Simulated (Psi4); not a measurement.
# GeSiH5Cl (SMILES [SiH3][GeH2][Cl]) at BLYP/def2-SVP

What is the vertical singlet–triplet gap of GeSiH5Cl at BLYP/def2-SVP? 

The calculation is run with Psi4 1.11.

## 1. The structure to begin with

GeSiH5Cl has 8 atoms, charge 0, and is taken as a singlet. As SMILES, `[SiH3][GeH2][Cl]`. The shape is that of a PBE0-D4/def2-TZVP optimisation.

Bond lengths: Si1–Ge2 2.380 Å, Ge2–Cl3 2.169 Å, Si1–H4 1.487 Å, Si1–H5 1.484 Å, Si1–H6 1.484 Å, Ge2–H7 1.537 Å, Ge2–H8 1.537 Å. Some angles: Si1–Ge2–Cl3 106.5°, Si1–Ge2–H7 114.0°, Si1–Ge2–H8 114.0°, Cl3–Ge2–H7 106.1°, Cl3–Ge2–H8 106.1°, Ge2–Si1–H4 109.5°, Ge2–Si1–H5 108.9°, Ge2–Si1–H6 108.9°, H7–Ge2–H8 109.6°, H4–Si1–H5 109.7°.

## 2. The energy at BLYP/def2-SVP

The input, calc.in:

```
memory 2200 mb

molecule m {
  0 1
  Si
  Ge 1 2.380115
  Cl 2 2.168641 1 106.45352
  H 1 1.486899 2 109.51976 3 -179.98792
  H 1 1.484093 4 109.66627 2 119.47902
  H 1 1.484064 5 110.09646 4 -120.75593
  H 2 1.537177 3 106.06311 1 121.71892
  H 2 1.53718 7 109.63006 3 -114.10528
  symmetry c1
}

set globals {
  puream               true
  e_convergence        1e-09
  d_convergence        1e-08
  scf_type             pk
  dft_radial_points    99
  dft_spherical_points 590
}

result, w = energy('blyp/def2-SVP', return_wfn=True)
```

On the command line:

```console
psi4 -i calc.in -o calc.out -n 1
```

calc.out:

```text
[...]
  Running in c1 symmetry.
[...]
  Nuclear repulsion =  338.365620269073418
[...]
  Multiplicity = 1
[...]
  Nalpha       = 34
  Nbeta        = 34
[...]
    Number of basis functions: 93
[...]
   @RKS iter   1: -2827.67955913856349   -1.67635e+00   2.69316e-02 DIIS/ADIIS
[...]
   @RKS iter  13: -2829.25960447048237   -8.18545e-12   1.56972e-09 DIIS
[...]
    Orbital Energies [Eh]
    ---------------------
    Doubly Occupied:
       1A   -397.166012     2A   -100.682641     3A    -65.477542
       4A    -49.194945     5A    -43.833085     6A    -43.831698
       7A    -43.831668     8A     -9.149393     9A     -6.986561
      10A     -6.978182    11A     -6.978157    12A     -5.986374
      13A     -5.070883    14A     -4.211034    15A     -4.205941
      16A     -4.205839    17A     -3.493298    18A     -3.492382
      19A     -3.492246    20A     -1.120542    21A     -1.117369
      22A     -1.117234    23A     -1.114315    24A     -1.113455
      25A     -0.720339    26A     -0.521546    27A     -0.463804
      28A     -0.334668    29A     -0.332985    30A     -0.313310
      31A     -0.310934    32A     -0.293064    33A     -0.252428
      34A     -0.241280
[...]
  @RKS Final Energy: -2829.25960447048237
   => Energetics <=
    Nuclear Repulsion Energy =            338.3656202690734176
    One-Electron Energy =               -4608.0557713067337318
    Two-Electron Energy =                1570.4975145165180948
    DFT Exchange-Correlation Energy =    -130.0669679493404658
    Empirical Dispersion Energy =           0.0000000000000000
    VV10 Nonlocal Energy =                  0.0000000000000000
    Total Energy =                      -2829.2596044704823726
[...]
 Multipole Moments:
 ------------------------------------------------------------------------------------
     Multipole            Electronic (a.u.)      Nuclear  (a.u.)        Total (a.u.)
 ------------------------------------------------------------------------------------
 L = 1.  Multiply by 2.5417464519 to convert [e a0] to [Debye]
 Dipole X            :          0.0009269           -0.0007666            0.0001603
 Dipole Y            :          0.3504040            0.2711652            0.6215692
 Dipole Z            :          9.2142243           -9.5707669           -0.3565426
 Magnitude           :                                                    0.7165689
[...]
```

It took 16 s on 1 thread of AMD EPYC 7R43 (Zen 3), shared host; peak memory 1.2 GiB.

## 3. The triplet

The input, calc.py:

```python
import psi4

psi4.set_memory('2200 MB')
psi4.set_num_threads(1)
psi4.set_output_file('output.dat', False)

geom = psi4.geometry("""
0 3
Si
Ge 1 2.380115
Cl 2 2.168641 1 106.45352
H 1 1.486899 2 109.51976 3 -179.98792
H 1 1.484093 4 109.66627 2 119.47902
H 1 1.484064 5 110.09646 4 -120.75593
H 2 1.537177 3 106.06311 1 121.71892
H 2 1.53718 7 109.63006 3 -114.10528
units angstrom
symmetry c1
""")

options = {'basis': 'def2-SVP', 'reference': 'uks', 'puream': True, 'e_convergence': 1e-09, 'd_convergence': 1e-08, 'scf_type': 'pk', 'dft_radial_points': 99, 'dft_spherical_points': 590, 'maxiter': 100}
psi4.set_options(options)

result, w = psi4.energy('blyp', return_wfn=True)
psi4.oeprop(w, 'MAYER_INDICES', 'QUADRUPOLE', 'DIPOLE', title='BLYP')
print(f'total energy {result:.8f} hartree = {result * 27.211386:.5f} eV')
for k, v in sorted(psi4.core.scalar_variables().items()):
    print(f'{k:45s} {v:18.10f}')
```

On the command line:

```console
python calc.py
```

output.dat:

```text
[...]
  Running in c1 symmetry.
[...]
  Nuclear repulsion =  338.365620269073418
[...]
  Multiplicity = 3
[...]
  Nalpha       = 35
  Nbeta        = 33
[...]
    Number of basis functions: 93
[...]
   @UKS iter   1: -2827.29371458837068   -1.29051e+00   2.74536e-02 ADIIS/DIIS
[...]
   @UKS iter  16: -2829.06345795685638   -2.45564e-11   7.24556e-09 DIIS
[...]
   @S^2 Observed:                2.001517006E+00
[...]
    Orbital Energies [Eh]
    ---------------------
    Alpha Occupied:
       1A   -397.152181     2A   -100.706569     3A    -65.501269
       4A    -49.181992     5A    -43.820320     6A    -43.818959
       7A    -43.818389     8A     -9.174541     9A     -7.011716
      10A     -7.007052    11A     -7.001534    12A     -5.974179
      13A     -5.090855    14A     -4.198864    15A     -4.194840
      16A     -4.192966    17A     -3.516739    18A     -3.511529
      19A     -3.510830    20A     -1.108317    21A     -1.107964
      22A     -1.105595    23A     -1.102910    24A     -1.102285
      25A     -0.748572    26A     -0.534542    27A     -0.470575
      28A     -0.345754    29A     -0.341045    30A     -0.322240
      31A     -0.319902    32A     -0.318398    33A     -0.274518
      34A     -0.271169    35A     -0.053739
[...]
  @UKS Final Energy: -2829.06345795685638
   => Energetics <=
    Nuclear Repulsion Energy =            338.3656202690734176
    One-Electron Energy =               -4607.6471973124034776
    Two-Electron Energy =                1570.2501133904352173
    DFT Exchange-Correlation Energy =    -130.0319943039616248
    Empirical Dispersion Energy =           0.0000000000000000
    VV10 Nonlocal Energy =                  0.0000000000000000
    Total Energy =                      -2829.0634579568563822
  UHF NO Occupations:
  HONO-2 :   33  A 1.9997101
  HONO-1 :   34  A 1.0000000
[...]
 Multipole Moments:
 ------------------------------------------------------------------------------------
     Multipole            Electronic (a.u.)      Nuclear  (a.u.)        Total (a.u.)
 ------------------------------------------------------------------------------------
 L = 1.  Multiply by 2.5417464519 to convert [e a0] to [Debye]
 Dipole X            :          0.0008427           -0.0007666            0.0000761
 Dipole Y            :         -0.2383707            0.2711652            0.0327945
 Dipole Z            :          9.2891940           -9.5707669           -0.2815729
 Magnitude           :                                                    0.2834762
 L = 2.  Multiply by 1.3450342976 to convert [e a0^2] to [Debye ang]
 Quadrupole XX       :        -56.5984478           21.8406240          -34.7578238
 Quadrupole XY       :          0.0017339           -0.0015946            0.0001393
[...]
```

The script printed:

```text
total energy -2829.06345796 hartree = -76982.73777 eV
CURRENT ENERGY                                  -2829.0634579569
CURRENT REFERENCE ENERGY                        -2829.0634579569
DD SOLVATION ENERGY                                 0.0000000000
DFT FUNCTIONAL TOTAL ENERGY                     -2829.0634579569
DFT TOTAL ENERGY                                -2829.0634579569
DFT VV10 ENERGY                                     0.0000000000
DFT XC ENERGY                                    -130.0319943040
GRID ELECTRONS ALPHA                               35.0000007877
GRID ELECTRONS BETA                                33.0000008855
GRID ELECTRONS TOTAL                               68.0000016732
NUCLEAR REPULSION ENERGY                          338.3656202691
ONE-ELECTRON ENERGY                             -4607.6471973124
PCM POLARIZATION ENERGY                             0.0000000000
PE ENERGY                                           0.0000000000
SCF ITERATION ENERGY                            -2829.0634579569
SCF ITERATIONS                                     16.0000000000
SCF TOTAL ENERGY                                -2829.0634579569
TWO-ELECTRON ENERGY                              1570.2501133904
XC GRID RADIAL POINTS                              99.0000000000
XC GRID SPHERICAL POINTS                          590.0000000000
XC GRID TOTAL POINTS                           440798.0000000000
```

It took 31 s on 1 thread of AMD EPYC 7R43 (Zen 3), shared host; peak memory 1.2 GiB.

## 4. Outcome

At BLYP/def2-SVP:

```
                                        quantity           value
                           singlet: total energy  -2829.25960 Eh
                          singlet: dipole moment          1.82 D
                            singlet: HOMO energy        -6.57 eV
                            singlet: LUMO energy        -1.11 eV
                          singlet: HOMO–LUMO gap         5.46 eV
                           triplet: total energy  -2829.06346 Eh
                          triplet: dipole moment          0.72 D
     triplet: HOMO energy (highest over α and β)        -1.46 eV
                                   triplet: ⟨S²⟩           2.002
vertical energy of the triplet above the singlet        5.337 eV
```

In words: At this shape the triplet lies 5.34 eV (515 kJ/mol) above the singlet.
